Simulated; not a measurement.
This script drives the program through its Python package.

Script `ch2brclgeo_methods.py`:
```python
"""One geometry of CH2BrClGeO, method by method."""

from pathlib import Path
import logging
import sys

import dft
import numpy as np

logging.basicConfig(stream=sys.stdout, format="[%(levelname)s] %(message)s")
logger = logging.getLogger("calc")
logger.setLevel(logging.INFO)

mol = (
    dft.Crystal.molecule()
    .atom("Cl", [-1.4607, -2.2484, 0.3355])
    .atom("Ge", [0.1534, -0.8364, 0.1363])
    .atom("Br", [2.104, -1.6752, -0.7641])
    .atom("C", [-0.0692, 1.076, 0.2377])
    .atom("O", [-0.387, 0.5256, -0.9949])
    .atom("H", [-1.0754, 1.392, 0.7552])
    .atom("H", [0.7961, 1.6982, 0.2486])
)

model = (
    mol.calculation()
    .basis(gaussian="def2-SVP")
    .scf(lower_state_search="off")
)

logger.info("functional    E (Ha)        dipole (D)   HOMO (eV)  LUMO (eV)")
for name in ["hf", "lc_wpbe", "revpbe", "pbe", "cam_b3lyp"]:
    summary = model.functional(name).forces().orbitals().run(runs_dir="runs").report
    lines = Path(summary["orbitals_path"]).read_text().splitlines()
    field_of = lambda key: [line.split("=")[1].strip() for line in lines if line.startswith(key)]
    orbitals = [(27.211386 * float(e), s, float(n)) for e, s, n in zip(field_of("Ene="), field_of("Spin="), field_of("Occup="))]
    homo = max(e for e, _, n in orbitals if n > 0.5)
    lumo = min(e for e, _, n in orbitals if n < 0.5)
    dipole = 4.803205 * np.linalg.norm(summary["charge_distribution"]["dipole_moment_e_ang"])
    logger.info(f"{name:10s} {summary['free_energy_ev'] / 27.211386246:14.6f} {dipole:9.3f} {homo:11.3f} {lumo:10.3f}")
```

It is started by `python ch2brclgeo_methods.py`. How long does it take on 1 thread of Arm Neoverse V2 (shared host), and how much memory does it need?

It took about 21 s, with a peak of 0.36 GiB, for 5 runs of the engine.

```console
$ python ch2brclgeo_methods.py
[INFO] functional    E (Ha)        dipole (D)   HOMO (eV)  LUMO (eV)
[INFO] hf           -5220.375097     2.846     -10.079      0.711
[INFO] lc_wpbe      -5224.276568     2.440      -9.944     -0.714
[INFO] revpbe       -5224.616750     2.010      -6.140     -3.504
[INFO] pbe          -5224.101926     2.001      -6.181     -3.577
[INFO] cam_b3lyp    -5225.314492     2.329      -8.592     -1.735
```

What to keep in mind:
- The settings weren't tested for convergence.
- The geometry is a force-field or estimated start, not a minimum of this method, and the basis set is short of its limit. A lower total doesn't mark the better method: functionals have no common bound, and MP2 and coupled cluster aren't variational.
- Levels such as HOMO and LUMO are orbital energies: with these approximate functionals they aren't the ionisation energy and electron affinity, and their gap isn't the fundamental gap.
